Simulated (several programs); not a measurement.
## TlAlS2 (ordering on rocksalt) from semi-empirical methods to plane-wave DFT

TlAlS2 as one 8-atom ordering (I4_1/amd) on the rocksalt lattice (it has left that coordination), relaxed with r2SCAN in the unnamed code, was computed with several methods. The symmetry is I4_1/amd (No. 141, tetragonal); a = 5.927 Å, c = 10.659 Å in the conventional setting, 23.40 Å³ an atom. Around Tl lie 6 S at 3.00–3.13 Å; around S lie 1 Al at 2.19 Å and 3 Tl at 3.00–3.13 Å; around Al lie 2 S at 2.19 Å. Computed, not measured; no magnetism was allowed, and whether the structure is a known phase isn't checked.

```yaml
crystal:
  lattice:
    - [-2.96366, 2.96366, 5.32929]
    - [2.96366, -2.96366, 5.32929]
    - [2.96366, 2.96366, -5.32929]
  atoms:
    - { symbol: Tl, position: [0.75000, 0.25000, 0.50000] }
    - { symbol: S, position: [0.45587, 0.95587, 0.50000] }
    - { symbol: Tl, position: [0.00000, 0.00000, 0.00000] }
    - { symbol: S, position: [0.70587, 0.70587, 0.00000] }
    - { symbol: Al, position: [0.25000, 0.75000, 0.50000] }
    - { symbol: S, position: [0.04413, 0.54413, 0.50000] }
    - { symbol: Al, position: [0.50000, 0.50000, 0.00000] }
    - { symbol: S, position: [0.29413, 0.29413, 0.00000] }
```

Gaps and times are for a single point on this cell; volume and bulk modulus come from each method's own relaxation or energy curve at fixed shape, which is too stiff where a cell has free coordinates or axes. Times are rough, from shared hosts (Arm Neoverse N1; NVIDIA H100 80GB HBM3), and each method has its own mesh and cell size. A double dagger marks a value from a curve with shape and coordinates held. PM6 (MOPAC), PM7 (MOPAC), GFN1-xTB (tblite), GFN2-xTB (tblite) treat a cluster of cells at its zone centre, which samples few k points: where these miss a band edge, the gap comes out too large for that reason alone. Gaps from k meshes are read at a limited set of points (mesh, symmetry points, PBE's band edges), so each method's own least gap may be somewhat smaller. xTB and the PM methods were fitted mostly to molecules, and can miss a solid's gap by electronvolts. Minimal bases can be far off for gaps. Times of the plane-wave rungs are withheld (a dash), since they come from other jobs, hosts and meshes; the meshes of hybrids and Hartree-Fock don't converge their gaps to the digits shown. 

```json
{"method": "light PBE (260 eV, its own mesh)", "kind": "light plane-wave", "gap (eV)": "0.90 i", "own volume (Å³/atom)": "–", "bulk modulus (GPa)": "–", "atoms computed": "8", "processor time": "3.8 s"}
{"method": "GFN1-xTB (tblite)", "kind": "tight binding", "gap (eV)": "1.26", "own volume (Å³/atom)": "23.19‡", "bulk modulus (GPa)": "–", "atoms computed": "cluster", "processor time": "–"}
{"method": "GFN2-xTB (tblite)", "kind": "tight binding", "gap (eV)": "1.15", "own volume (Å³/atom)": "–", "bulk modulus (GPa)": "–", "atoms computed": "cluster", "processor time": "–"}
{"method": "PBE+SOC", "kind": "semilocal", "gap (eV)": "0.82 i", "own volume (Å³/atom)": "–", "bulk modulus (GPa)": "–", "atoms computed": "8", "processor time": "–"}
{"method": "PBE", "kind": "semilocal", "gap (eV)": "0.88 i", "own volume (Å³/atom)": "23.90", "bulk modulus (GPa)": "–", "atoms computed": "8", "processor time": "–"}
{"method": "PM7 (MOPAC)", "kind": "semi-empirical", "gap (eV)": "6.49", "own volume (Å³/atom)": "–", "bulk modulus (GPa)": "–", "atoms computed": "cluster", "processor time": "–"}
{"method": "PBE/SZV (CP2K)", "kind": "small basis", "gap (eV)": "0.49 i", "own volume (Å³/atom)": "23.81‡", "bulk modulus (GPa)": "–", "atoms computed": "8", "processor time": "–"}
{"method": "r2SCAN", "kind": "semilocal", "gap (eV)": "1.19 i", "own volume (Å³/atom)": "23.40", "bulk modulus (GPa)": "–", "atoms computed": "8", "processor time": "–"}
{"method": "HSE06", "kind": "hybrid", "gap (eV)": "1.46 i", "own volume (Å³/atom)": "–", "bulk modulus (GPa)": "–", "atoms computed": "8", "processor time": "–"}
{"method": "PBE/DZVP (CP2K)", "kind": "small basis", "gap (eV)": "0.83 i", "own volume (Å³/atom)": "24.01‡", "bulk modulus (GPa)": "–", "atoms computed": "8", "processor time": "–"}
{"method": "PM6 (MOPAC)", "kind": "semi-empirical", "gap (eV)": "3.43", "own volume (Å³/atom)": "–", "bulk modulus (GPa)": "–", "atoms computed": "cluster", "processor time": "–"}
{"method": "PBE0", "kind": "hybrid", "gap (eV)": "2.11 i", "own volume (Å³/atom)": "–", "bulk modulus (GPa)": "–", "atoms computed": "8", "processor time": "–"}
```

Against HSE06 (1.46 eV) the nearest gap at the points sampled is that of GFN1-xTB (tblite) (-0.19 eV) and the farthest that of PM7 (MOPAC) (+5.04 eV). HSE06 is only a yardstick of convenience, and nearness to it can be luck.

Volumes against r2SCAN's: PBE +2.1 %.

Runs without a result: GLLB-SC (GPAW) (single point, out of time).

Only the rows marked +SOC include spin-orbit coupling.
